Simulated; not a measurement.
**MgCr3: one candidate structure**

Aim: relax MgCr3 from this start, Cu3Au (L1_2) type (Pm-3m, No. 221), and see where it ends.

Computed with an electronic-structure code (DFT PBE, scalar-relativistic, plane waves, PAW, unless a step's input says otherwise).

1 further run of the same task is left out (it didn't finish).

## Step 1: Starting point

Symmetry: Pm-3m, No. 221, cubic system. The conventional cell has a = 3.747 Å, b = 3.747 Å, c = 3.747 Å, α = 90.00°, β = 90.00°, γ = 90.00°. Mg (site symmetry m-3m) has 12 Cr at 2.65 Å as nearest neighbours. Cr (site symmetry 4/mmm) has 4 Mg at 2.65 Å and 8 Cr at 2.65 Å as nearest neighbours.

Coordinates:

```
Mg Cr
1.0
     3.74689    0.00000    0.00000
     0.00000    3.74689    0.00000
     0.00000    0.00000    3.74689
Mg Cr
1 3
Direct
  0.00000 0.00000 0.00000
  0.00000 0.50000 0.50000
  0.50000 0.00000 0.50000
  0.50000 0.50000 0.00000
```

## Step 2: Probe: one point at the start

input.yaml

```yaml
crystal:
  lattice:
    - [3.7468936997, 0.0, 0.0]
    - [0.0, 3.7468936997, 0.0]
    - [0.0, 0.0, 3.7468936997]
  atoms:
    - { symbol: Mg, position: [0.0, 0.0, 0.0] }
    - { symbol: Cr, position: [0.0, 0.5, 0.5], spin: 3.0 }
    - { symbol: Cr, position: [0.5, 0.0, 0.5], spin: 3.0 }
    - { symbol: Cr, position: [0.5, 0.5, 0.0], spin: 3.0 }
basis:
  ecutwfc: 420
kpoints:
  mp_grid: { grid: [6, 6, 6] }
hamiltonian:
  xc: pbe
scf:
  occupations: { method: gaussian, width: 0.1 }
  lower_state_search: "off"
output:
  forces: true
  stress: true
  eigenvalues: true
  populations: true
magnetization:
  spin_polarized: true
```

On the command line:

```
$ dft run input.yaml --threads 1 --pin off --max-ram 2560MiB --backend cpu --events-out ev --progress --plain --runs-dir out
```

The program printed, shortened:

```text
Warning: RAYON_NUM_THREADS=1 ignored (pool sized by the plan → 1); use --threads N
[...]
Pseudopotentials: kind: paw
Pseudopotential: Mg, paw, valence charge 10, recommended cutoff 420 eV (normal), Mg.paw
Pseudopotential: Cr, paw, valence charge 14, recommended cutoff 420 eV (normal), Cr.paw
Functional definition: PBE
[...]
Crystal: 4 atoms, lattice volume = 52.603 Å³
Basis set: ecut = 420 eV, 1021 PW (Γ), exchange–correlation on 54×54×54 points (8 copies of the dense FFT grid, shifted against one another)
Bands: 37, of which v1, the nominal top of the filled ones, is band 26 counted from 1 (25 counted from 0)
Symmetry: 48 space group operations
Space group: Pm-3m (ITA 221), of the structure as read, at distance tolerance 3.7e-5 Å
Magnetic group: BNS 221.92 (UNI 1594), of the structure as read, at distance tolerance 3.7e-5 Å
k-points: 20 of 216
[...]
WARN: the starting moments were not kept: the SCF closed with an absolute magnetisation of 8.6e-6 μB, where they sum to 9 μB in size (3 sites). That is at most 0.1 of that sum. Measured as dr2_m measures the in/out step, that magnetisation stands 2.4e-11 eV from none, at or under the [...]
Free energy (F): -12054.397859 eV
[...]
E sigma→0 (E₀):  -12054.384452 eV
Entropy (-TS):   -0.026814 eV (-6.704 meV/atom)
Fermi energy:    15.135457 eV
[...]
--- Forces (eV/Å), atoms counted from 1 ---
  atom   1  Mg    -0.00000000    -0.00000000     0.00000000
  atom   2  Cr     0.00000000     0.00000000    -0.00000000
  atom   3  Cr     0.00000000    -0.00000000    -0.00000000
  atom   4  Cr     0.00000000    -0.00000000     0.00000000
[...]
--- Stress (GPa, compression-positive) ---
       -1.022279       0.000000       0.000000
       -0.000000      -1.022279       0.000000
        0.000000       0.000000      -1.022279
  P = ⅓ Tr σ = -1.0223 GPa (-10.223 kbar)
--- Band table (eV; the first three rows and the last of 40) ---
[...]
--- Löwdin populations: 4 sites ---
  site symbol       q [e]    m [muB]
     0     Mg      8.7794     0.0000
     1     Cr     14.2235    -0.0000
     2     Cr     14.2235    -0.0000
     3     Cr     14.2235    -0.0000
  spilling = 0.010578 (of n_electrons = 52.000000)
```

It took 11 s on 1 thread of Arm Neoverse V1, shared host; peak memory 0.34 GiB.

By site:

```csv
atom,Löwdin electrons
Mg1,8.78
Cr2,14.22
Cr3,14.22
Cr4,14.22
```

The Löwdin counts miss 0.55 of the 52 electrons, which the atomic orbitals do not span, so they are no charges.

The probe gives pressure -1.0 GPa, largest force 0.00 eV/Å, gap on this mesh none (metal). By this gap the next run takes a mesh of 12×12×12.

## Step 3: The relaxation

input.yaml

```yaml
crystal:
  lattice:
    - [3.7468936997, 0.0, 0.0]
    - [0.0, 3.7468936997, 0.0]
    - [0.0, 0.0, 3.7468936997]
  atoms:
    - { symbol: Mg, position: [0.0, 0.0, 0.0] }
    - { symbol: Cr, position: [0.0, 0.5, 0.5] }
    - { symbol: Cr, position: [0.5, 0.0, 0.5] }
    - { symbol: Cr, position: [0.5, 0.5, 0.0] }
basis:
  ecutwfc: 420
kpoints:
  mp_grid: { grid: [12, 12, 12] }
hamiltonian:
  xc: pbe
scf:
  occupations: { method: gaussian, width: 0.1 }
output:
  forces: true
  stress: true
  eigenvalues: true
relax:
  adjacent_minimum: "off"
  f_tol: 0.01
  max_steps: 80
  cell: { stress_tol: 0.05 }
```

On the command line:

```
$ dft run input.yaml --threads 1 --pin off --max-ram 2560MiB --backend cpu --events-out ev --progress --plain --runs-dir out
```

The program printed:

```text
Warning: RAYON_NUM_THREADS=1 ignored (pool sized by the plan → 1); use --threads N
Engine: dft, aarch64-unknown-linux-gnu
Pseudopotentials: kind: paw
Pseudopotential: Mg, paw, valence charge 10, recommended cutoff 420 eV (normal), Mg.paw
Pseudopotential: Cr, paw, valence charge 14, recommended cutoff 420 eV (normal), Cr.paw
Functional definition: PBE
  parameter kappa = 0.804
  parameter beta = 0.06672455060314922
  exchange = pbe_x(kappa = kappa, mu = beta*pi^2/3)
  correlation = pbe_c(beta = beta)
Crystal: 4 atoms, lattice volume = 52.603 Å³
Basis set: ecut = 420 eV, 1021 PW (Γ), exchange–correlation on 54×54×54 points (8 copies of the dense FFT grid, shifted against one another)
Bands: 32, of which v1, the nominal top of the filled ones, is band 26 counted from 1 (25 counted from 0)
Symmetry: 48 space group operations
Space group: Pm-3m (ITA 221), of the structure as read, at distance tolerance 3.7e-5 Å
k-points: 84 of 1728
Non-local potential: Mg, projectors of the file, l = 0: 3, l = 1: 2, l = 2: 1
Non-local potential: Cr, projectors of the file, l = 0: 3, l = 1: 2, l = 2: 3, l = 3: 1
PAW form: soft (Blöchl's): semilocal exchange-correlation on the pseudo side does not see the compensation charge
PAW one-centre angular grid: Mg, 110 points (default); XC on 64 Gauss nodes
PAW one-centre angular grid: Cr, 590 points (default); XC on 64 Gauss nodes
Initial density: superposition of atomic densities (neutral atoms: chi_scale 0, normalization atom), corrected by the library's trained network
Initial wavefunctions: pseudopotential atomic-orbital guess
Functional: x = pbe(κ = 0.804, μ = 0.2195149727645171), c = pbe(β = 0.06672455060314922)
SCF iter   1: F=—  HF=-12054.411680 eV  |F-HF|=—  |Δ(HF+E_count)|=         —  Δρ=4.75e-3  dr2=1.15e-2  ethr=1.77e-3  ⟨swp⟩=4.7  Hψ=8620  notcnv=0
preconditioner: auto → Kerker (q_TF=auto, 2.723 Å⁻¹)  [metal: Δε(μ)=0.016 eV  Ē_g=2.926 eV  σ=0.100 eV  W_gap=0.09  n_scr=18 (ndim 8)  ℏωp=22.9 eV  f_vac=0.000  D(μ)=3.49/eV (n_scr^D=32)]
SCF iter   2: F=—  HF=-12054.412075 eV  |F-HF|=—  |Δ(HF+E_count)|=   3.95e-4  Δρ=2.79e-3  dr2=4.94e-3  ethr=2.21e-5  ⟨swp⟩=2.0  Hψ=3728  notcnv=0
SCF iter   3: F=—  HF=-12054.410993 eV  |F-HF|=—  |Δ(HF+E_count)|=   1.08e-3  Δρ=8.49e-4  dr2=6.98e-4  ethr=9.50e-6  ⟨swp⟩=2.0  Hψ=3325  notcnv=0
SCF iter   4: F=—  HF=-12054.410793 eV  |F-HF|=—  |Δ(HF+E_count)|=   2.00e-4  Δρ=3.67e-4  dr2=7.17e-5  ethr=1.34e-6  ⟨swp⟩=2.0  Hψ=3492  notcnv=0
SCF iter   5: F=—  HF=-12054.410767 eV  |F-HF|=—  |Δ(HF+E_count)|=   2.63e-5  Δρ=6.97e-5  dr2=2.58e-6  ethr=1.38e-7  ⟨swp⟩=2.0  Hψ=3474  notcnv=0
SCF iter   6: F=—  HF=-12054.410766 eV  |F-HF|=—  |Δ(HF+E_count)|=   9.14e-7  Δρ=2.59e-5  dr2=3.57e-7  ethr=4.96e-9  ⟨swp⟩=2.1  Hψ=4608  notcnv=0
SCF iter   7: F=-12054.410766 eV  HF=-12054.410766 eV  |F-HF|=3.42e-8  |Δ(HF+E_count)|=   1.06e-7  Δρ=8.32e-6  dr2=4.61e-8  ethr=1.92e-10  ⟨swp⟩=5.4  Hψ=8708  notcnv=0
SCF 1 converged in 7 iterations: F = -12054.410766 eV  dr2 = 4.61e-8
relax step   1: F+E_penalty+E_count = -12054.41076553 eV  Δ(F+E_penalty+E_count) = +0.000e0 eV  max|allowed force component| = 3.568e-29 eV/Å  Δτ_max = 0.0000 Å  P = -1.015 GPa  Ω = 52.603 Å³  (7 SCF iters, dr2 threshold 1.00e-7 eV, accepted)
Crystal: 4 atoms, lattice volume = 52.302 Å³
Initial density: handed on by an earlier stage of this run
Initial wavefunctions: those handed on with the density
iter 1 solved again at ethr=1.24e-6 eV; its pass at ethr=3.10e-3 eV (dr2=6.45e-4 eV) is discarded
SCF iter   1: F=—  HF=-12054.412046 eV  |F-HF|=—  |Δ(HF+E_count)|=         —  Δρ=1.11e-3  dr2=6.85e-4  ethr=1.24e-6  ⟨swp⟩=2.0  Hψ=12089  notcnv=0
preconditioner: auto → Kerker (q_TF=auto, 2.726 Å⁻¹)  [metal: Δε(μ)=0.008 eV  Ē_g=2.954 eV  σ=0.100 eV  W_gap=0.05  n_scr=18 (ndim 8)  ℏωp=23.0 eV  f_vac=0.000  D(μ)=3.46/eV (n_scr^D=32)]
SCF iter   2: F=—  HF=-12054.411921 eV  |F-HF|=—  |Δ(HF+E_count)|=   1.26e-4  Δρ=3.05e-4  dr2=4.03e-5  ethr=1.24e-6  ⟨swp⟩=2.0  Hψ=3441  notcnv=0
SCF iter   3: F=—  HF=-12054.411911 eV  |F-HF|=—  |Δ(HF+E_count)|=   1.02e-5  Δρ=1.57e-4  dr2=1.06e-5  ethr=7.75e-8  ⟨swp⟩=2.0  Hψ=3316  notcnv=0
SCF iter   4: F=—  HF=-12054.411912 eV  |F-HF|=—  |Δ(HF+E_count)|=   1.25e-6  Δρ=4.29e-5  dr2=5.50e-7  ethr=2.04e-8  ⟨swp⟩=2.0  Hψ=3535  notcnv=0
iter 5 did not close the SCF: its close was put off for the readings that it lacked (scf_convergence_deferred on its scf_iter line)
SCF iter   5: F=-12054.411912 eV  HF=-12054.411912 eV  |F-HF|=2.91e-8  |Δ(HF+E_count)|=   9.42e-8  Δρ=7.44e-6  dr2=4.40e-8  ethr=1.06e-9  ⟨swp⟩=2.0  Hψ=3448  notcnv=0
SCF iter   6: F=-12054.411912 eV  HF=-12054.411912 eV  |F-HF|=3.12e-9  |Δ(HF+E_count)|=   7.14e-9  Δρ=1.75e-6  dr2=3.68e-9  ethr=8.47e-11  ⟨swp⟩=2.1  Hψ=7582  notcnv=0
SCF 2 converged in 6 iterations: F = -12054.411912 eV  dr2 = 3.68e-9
relax step   2: F+E_penalty+E_count = -12054.41191179 eV  Δ(F+E_penalty+E_count) = -1.146e-3 eV  max|allowed force component| = 6.179e-29 eV/Å  Δτ_max = 0.0000 Å  P = -0.094 GPa  Ω = 52.302 Å³  energy of the carried Pulay correction = +9.887e-5 eV  (6 SCF iters, dr2 threshold 4.00e-7 eV, accepted)
Crystal: 4 atoms, lattice volume = 52.271 Å³
iter 1 solved again at ethr=1.30e-8 eV; its pass at ethr=3.10e-3 eV (dr2=6.74e-6 eV) is discarded
SCF iter   1: F=—  HF=-12054.411937 eV  |F-HF|=—  |Δ(HF+E_count)|=         —  Δρ=1.13e-4  dr2=7.18e-6  ethr=1.30e-8  ⟨swp⟩=2.0  Hψ=12046  notcnv=0
preconditioner: auto → Kerker (q_TF=auto, 2.726 Å⁻¹)  [metal: Δε(μ)=0.007 eV  Ē_g=2.952 eV  σ=0.100 eV  W_gap=0.04  n_scr=18 (ndim 8)  ℏωp=23.0 eV  f_vac=0.000  D(μ)=3.47/eV (n_scr^D=32)]
SCF iter   2: F=—  HF=-12054.411931 eV  |F-HF|=—  |Δ(HF+E_count)|=   6.76e-6  Δρ=3.11e-5  dr2=4.46e-7  ethr=1.30e-8  ⟨swp⟩=2.0  Hψ=3441  notcnv=0
SCF iter   3: F=—  HF=-12054.411931 eV  |F-HF|=—  |Δ(HF+E_count)|=   4.53e-8  Δρ=1.60e-5  dr2=1.19e-7  ethr=8.59e-10  ⟨swp⟩=2.0  Hψ=3306  notcnv=0
iter 4 did not close the SCF: its close was put off for the readings that it lacked (scf_convergence_deferred on its scf_iter line)
SCF iter   4: F=-12054.411931 eV  HF=-12054.411931 eV  |F-HF|=3.42e-9  |Δ(HF+E_count)|=   1.02e-8  Δρ=4.52e-6  dr2=6.72e-9  ethr=2.29e-10  ⟨swp⟩=2.0  Hψ=3537  notcnv=0
iter 5 did not close the SCF: its close was put off for the readings that it lacked (scf_convergence_deferred on its scf_iter line)
SCF iter   5: F=-12054.411931 eV  HF=-12054.411931 eV  |F-HF|=4.24e-10  |Δ(HF+E_count)|=   1.49e-9  Δρ=8.81e-7  dr2=6.27e-10  ethr=1.29e-11  ⟨swp⟩=2.0  Hψ=3454  notcnv=0
SCF iter   6: F=-12054.411931 eV  HF=-12054.411931 eV  |F-HF|=8.91e-11  |Δ(HF+E_count)|=  1.07e-10  Δρ=3.19e-7  dr2=9.92e-11  ethr=1.21e-12  ⟨swp⟩=1.1  Hψ=7702  notcnv=0
SCF 3 converged in 6 iterations: F = -12054.411931 eV  dr2 = 9.92e-11
relax step   3: F+E_penalty+E_count = -12054.41193065 eV  Δ(F+E_penalty+E_count) = -1.886e-5 eV  max|allowed force component| = 1.183e-28 eV/Å  Δτ_max = 0.0000 Å  P = +0.001 GPa  Ω = 52.271 Å³  energy of the carried Pulay correction = +1.089e-4 eV  (6 SCF iters, dr2 threshold 2.19e-8 eV, accepted)
Basis set: ecut = 420 eV, 1021 PW (Γ), exchange–correlation on 50×50×50 points (8 copies of the dense FFT grid, shifted against one another)
Initial wavefunctions: pseudopotential atomic-orbital guess (no wavefunctions were taken with the density)
iter 1 solved again at ethr=7.11e-9 eV; its pass at ethr=3.10e-3 eV (dr2=3.70e-6 eV) is discarded
SCF iter   1: F=—  HF=-12054.411818 eV  |F-HF|=—  |Δ(HF+E_count)|=         —  Δρ=7.03e-6  dr2=3.07e-9  ethr=7.11e-9  ⟨swp⟩=4.0  Hψ=16931  notcnv=0
preconditioner: auto → Kerker (q_TF=auto, 2.726 Å⁻¹)  [metal: Δε(μ)=0.007 eV  Ē_g=2.951 eV  σ=0.100 eV  W_gap=0.04  n_scr=18 (ndim 8)  ℏωp=23.0 eV  f_vac=0.000  D(μ)=3.47/eV (n_scr^D=32)]
SCF iter   2: F=—  HF=-12054.411819 eV  |F-HF|=—  |Δ(HF+E_count)|=   1.67e-6  Δρ=3.97e-6  dr2=1.29e-9  ethr=5.90e-12  ⟨swp⟩=2.3  Hψ=4962  notcnv=0
SCF iter   3: F=—  HF=-12054.411819 eV  |F-HF|=—  |Δ(HF+E_count)|=   2.51e-9  Δρ=1.29e-6  dr2=1.29e-10  ethr=2.49e-12  ⟨swp⟩=2.8  Hψ=4628  notcnv=0
iter 4 did not close the SCF: its close was put off for the readings that it lacked (scf_convergence_deferred on its scf_iter line)
SCF iter   4: F=-12054.411819 eV  HF=-12054.411819 eV  |F-HF|=1.82e-12  |Δ(HF+E_count)|=  3.33e-10  Δρ=1.28e-7  dr2=7.18e-12  ethr=1.00e-12  ⟨swp⟩=1.0  Hψ=2688  notcnv=0
iter 5 did not close the SCF: its close was put off for the readings that it lacked (scf_convergence_deferred on its scf_iter line)
SCF iter   5: F=-12054.411819 eV  HF=-12054.411819 eV  |F-HF|=1.82e-12  |Δ(HF+E_count)|=  1.82e-12  Δρ=7.38e-8  dr2=2.24e-12  ethr=1.00e-12  ⟨swp⟩=1.0  Hψ=2688  notcnv=0
iter 6 did not close the SCF: its close was put off for the readings that it lacked (scf_convergence_deferred on its scf_iter line)
SCF iter   6: F=-12054.411819 eV  HF=-12054.411819 eV  |F-HF|=0.00e0  |Δ(HF+E_count)|=    0.00e0  Δρ=3.40e-8  dr2=5.78e-13  ethr=1.00e-12  ⟨swp⟩=1.0  Hψ=2688  notcnv=0
iter 7 did not close the SCF: its close was put off for the readings that it lacked (scf_convergence_deferred on its scf_iter line)
SCF iter   7: F=-12054.411819 eV  HF=-12054.411819 eV  |F-HF|=1.82e-12  |Δ(HF+E_count)|=    0.00e0  Δρ=8.45e-9  dr2=5.52e-14  ethr=1.00e-12  ⟨swp⟩=1.0  Hψ=2688  notcnv=0
SCF iter   8: F=-12054.411819 eV  HF=-12054.411819 eV  |F-HF|=0.00e0  |Δ(HF+E_count)|=    0.00e0  Δρ=2.74e-9  dr2=3.95e-15  ethr=1.00e-12  ⟨swp⟩=1.0  Hψ=5712  notcnv=0
SCF 4 converged in 8 iterations: F = -12054.411819 eV  dr2 = 3.95e-15
relax step   4: F+E_penalty+E_count = -12054.41181918 eV  Δ(F+E_penalty+E_count) = +1.115e-4 eV  max|allowed force component| = 6.048e-29 eV/Å  Δτ_max = 0.0000 Å  P = -0.002 GPa  Ω = 52.271 Å³  stress off target by 1.65e-3 GPa  SCF on the basis re-selected at this cell (its energy is not comparable with the rows above)  (8 SCF iters)
basis re-selected at this cell: Δ(F+E_penalty+E_count) = +1.115e-4 eV, ΔP = -0.003 GPa vs the last step (what re-selecting the basis moved, of the pressure what is left beyond the Pulay correction that the steps carried, after the strain that the cell walked since its last selection, with what the two solves' SCF thresholds leave and, on support functions, any second-order correction that the steps lacked; it is no measure of the basis error at this ecutwfc). The dense FFT grid was sized anew with the basis: this SCF ran on 25×25×25 points, the steps before it on 27×27×27, so part of this shift can come from that change (see relax.cell in the input reference). This SCF's stress stands 1.65e-3 GPa from its target on what of the cell is left free (relax.cell.stress_tol is 5.00e-2 GPa) and its largest allowed force component is 6.05e-29 eV/Å (relax.f_tol is 1.00e-2 eV/Å): within both
SCF converged after 8 iterations
Free energy (F): -12054.411819 eV
Harris-Foulkes:  -12054.411819 eV  (|F-HF|=0.00e0)
Internal energy: -12054.394452 eV  (E = F + TS)
E sigma→0 (E₀):  -12054.403136 eV
Entropy (-TS):   -0.017367 eV (-4.342 meV/atom)
Fermi energy:    15.233009 eV
--- Per-component energies (eV) ---
  E_band       = -843.611274
  E_kinetic    = 1104.142019
  E_local      = -5329.188540  (includes V_loc(G=0)·N_el)
  E_nonlocal   = 333.262924
  E_hartree    = 2181.377003
  E_xc         = -447.964504
  E_vxc        = -571.793829  (∫ρ·V_xc dr)
  E_paw        = -3875.769083  (= ΣΔE_a)
  E_vpaw       = -742.788769  (= ΣTr[D̂ρ^β])
  E_aug_tail   = 0.000916  (compensation charges beyond the density's cutoff)
  E_ewald      = -6020.255186
  E_smearing   = -0.017367  (= −TS)
  E_closure    = -0.000000  (closes the sum)
  Σ components = -12054.411819   (vs F -12054.411819, Δ=0.00e0)
--- Forces (eV/Å), atoms counted from 1 ---
  atom   1  Mg    -0.00000000    -0.00000000     0.00000000
  atom   2  Cr    -0.00000000    -0.00000000     0.00000000
  atom   3  Cr     0.00000000     0.00000000    -0.00000000
  atom   4  Cr     0.00000000    -0.00000000    -0.00000000
  max |Σ_I F_I| component: 6.84e-29 eV/Å
--- Stress (GPa, compression-positive) ---
       -0.001647      -0.000000      -0.000000
       -0.000000      -0.001647       0.000000
        0.000000       0.000000      -0.001647
  P = ⅓ Tr σ = -0.0016 GPa (-0.016 kbar)
--- Band table (eV; the first three rows and the last of 84) ---
  k-point 0: bands = ["-58.7862", "-56.3655", "-56.2474", "-56.2474", "-27.8719", "-27.8719", "-27.8719", "-27.6004", "-27.6004", "-27.6004", "-27.4545", "-27.4545", "-27.4545", "-25.5352", "-25.5352", "-25.5352", "7.5114", "11.3557", "12.4579", "12.4579", "12.8333", "12.8333", "12.8333", "15.6007", "15.6007", "15.6007", "16.6488", "16.6488", "17.2679", "17.5709", "17.5709", "17.5709"]
  k-point 1: bands = ["-58.7862", "-56.3637", "-56.2492", "-56.2474", "-27.8676", "-27.8676", "-27.8652", "-27.6017", "-27.6017", "-27.6009", "-27.4619", "-27.4573", "-27.4573", "-25.5360", "-25.5355", "-25.5355", "7.5952", "11.3994", "12.4329", "12.5233", "12.8586", "12.8614", "12.8614", "15.5420", "15.5420", "15.5662", "16.5809", "16.6501", "17.0753", "17.0753", "17.2176", "17.4213"]
  k-point 2: bands = ["-58.7861", "-56.3585", "-56.2544", "-56.2473", "-27.8553", "-27.8553", "-27.8456", "-27.6058", "-27.6058", "-27.6023", "-27.4838", "-27.4651", "-27.4651", "-25.5382", "-25.5363", "-25.5363", "7.8436", "11.5147", "12.3477", "12.7127", "12.9310", "12.9438", "12.9438", "15.3751", "15.3751", "15.4684", "16.3600", "16.6236", "16.6236", "16.6496", "16.8233", "17.0721"]
  k-point 83: bands = ["-58.7853", "-56.2861", "-56.2861", "-56.2861", "-28.0134", "-27.8360", "-27.8360", "-27.8360", "-27.4723", "-27.4723", "-27.4595", "-27.4595", "-27.4595", "-25.5343", "-25.5343", "-25.5343", "11.1220", "12.1829", "12.1829", "12.1829", "14.5674", "14.5674", "14.5674", "14.9697", "14.9697", "14.9697", "15.5365", "15.5365", "15.5365", "15.6685", "16.0584", "16.0584"]
--- Relaxed structure (3 steps of the walk, 3 accepted, 1 SCFs on fresh bases) ---
  F+E_penalty+E_count = -12054.41181918 eV   max|allowed force component| = 6.048e-29 eV/Å   (the final SCF, on the basis selected at the relaxed cell)
  cell:  # Å, volume = 52.2714 Å³
    - [3.7389941855961415, 1.6049416203226962e-35, -6.419766481290786e-35]
    - [-1.6049416203226962e-35, 3.7389941855961415, 8.024708101613482e-36]
    - [-6.419766481290786e-35, 8.024708101613482e-36, 3.7389941855961415]
  atoms:
    - { symbol: Mg, position: [6.482726127848968e-48, -2.509800267090311e-38, 1.003920106637686e-37] }
    - { symbol: Cr, position: [-1.3847593962987666e-47, 0.5000000000000001, 0.5000000000000001] }
    - { symbol: Cr, position: [0.5000000000000001, -5.856200623632747e-38, 0.5000000000000001] }
    - { symbol: Cr, position: [0.5000000000000001, 0.5000000000000001, -6.692800711173547e-38] }
```

It took 38 s on 1 thread of Arm Neoverse V1, shared host; peak memory 0.4 GiB.

The steps of the relaxation:

| step | energy from step 1 (eV/cell) | largest force component (eV/Å) | pressure (GPa) | volume (Å³) |
| --- | --- | --- | --- | --- |
| 1 | 0.0000 | 0.0000 | -1.02 | 52.60 |
| 2 | -0.0011 | 0.0000 | -0.09 | 52.30 |
| 3 | -0.0012 | 0.0000 | 0.00 | 52.27 |
| 4 | -0.0011 | 0.0000 | 0.00 | 52.27 |

Step 1 is the start. Step 4 repeats the geometry before it on a plane-wave basis chosen anew for that cell, so its energy need not be comparable with the rows above.

|  | before | after | change |
| --- | --- | --- | --- |
| a (Å) | 3.747 | 3.739 | -0.2 % |
| b (Å) | 3.747 | 3.739 | -0.2 % |
| c (Å) | 3.747 | 3.739 | -0.2 % |
| volume (Å³/atom) | 13.15 | 13.07 | -0.6 % |
| shortest distance (Å) | 2.649 | 2.644 | -0.2 % |
| space group (0.01 Å) | Pm-3m | Pm-3m | same |

Forces and stress were held to the start's 48 operations: a distortion of lower symmetry was not tested.

## Step 4: Stability test: the unmoved cell on a coarse mesh

input.yaml

```yaml
crystal:
  lattice:
    - [-3.7389941856, 0.0, 0.0]
    - [0.0, 0.0, -3.7389941856]
    - [0.0, -7.4779883712, 0.0]
  atoms:
    - { symbol: Mg, position: [1.0, 1.0, 0.5] }
    - { symbol: Mg, position: [1.0, 1.0, 1.0] }
    - { symbol: Cr, position: [0.0, 0.5, 0.75] }
    - { symbol: Cr, position: [0.0, 0.5, 0.25] }
    - { symbol: Cr, position: [0.5, 0.5, 0.5] }
    - { symbol: Cr, position: [0.5, 0.5, 0.0] }
    - { symbol: Cr, position: [0.5, 1.0, 0.75] }
    - { symbol: Cr, position: [0.5, 1.0, 0.25] }
basis:
  ecutwfc: 420
kpoints:
  mp_grid: { grid: [6, 6, 4] }
hamiltonian:
  xc: pbe
scf:
  occupations: { method: gaussian, width: 0.1 }
output:
  forces: true
  stress: true
  eigenvalues: true
```

On the command line:

```
$ dft run input.yaml --threads 1 --pin off --max-ram 2560MiB --backend cpu --events-out ev --progress --plain --runs-dir out
```

The program printed, shortened:

```text
[...]
SCF converged after 8 iterations
Free energy (F): -24108.801291 eV
[...]
E sigma→0 (E₀):  -24108.776197 eV
Entropy (-TS):   -0.050189 eV (-6.274 meV/atom)
Fermi energy:    15.245916 eV
[...]
--- Forces (eV/Å), atoms counted from 1 ---
  atom   1  Mg    -0.00000000     0.00000000    -0.00000000
  atom   2  Mg    -0.00000000     0.00000000    -0.00000000
  atom   3  Cr     0.00000000     0.00000000     0.00000000
[...]
  atom   5  Cr     0.00000000    -0.00000000     0.00000000
  atom   6  Cr     0.00000000     0.00000000     0.00000000
  atom   7  Cr     0.00000000     0.00000000     0.00000000
  atom   8  Cr     0.00000000     0.00000000     0.00000000
[...]
--- Stress (GPa, compression-positive) ---
        0.041290       0.000000      -0.000000
        0.000000      -0.056438       0.000000
        0.000000       0.000000       0.041290
  P = ⅓ Tr σ = 0.0087 GPa (0.087 kbar)
--- Band table (eV; the first three rows and the last of 30) ---
[...]
```

Wall time 14 s (1 thread of Arm Neoverse V1, shared host); peak memory 0.43 GiB.

The cell is 2 times the relaxed one, so that distortions of longer period can show.

[end of part 1 of 2]
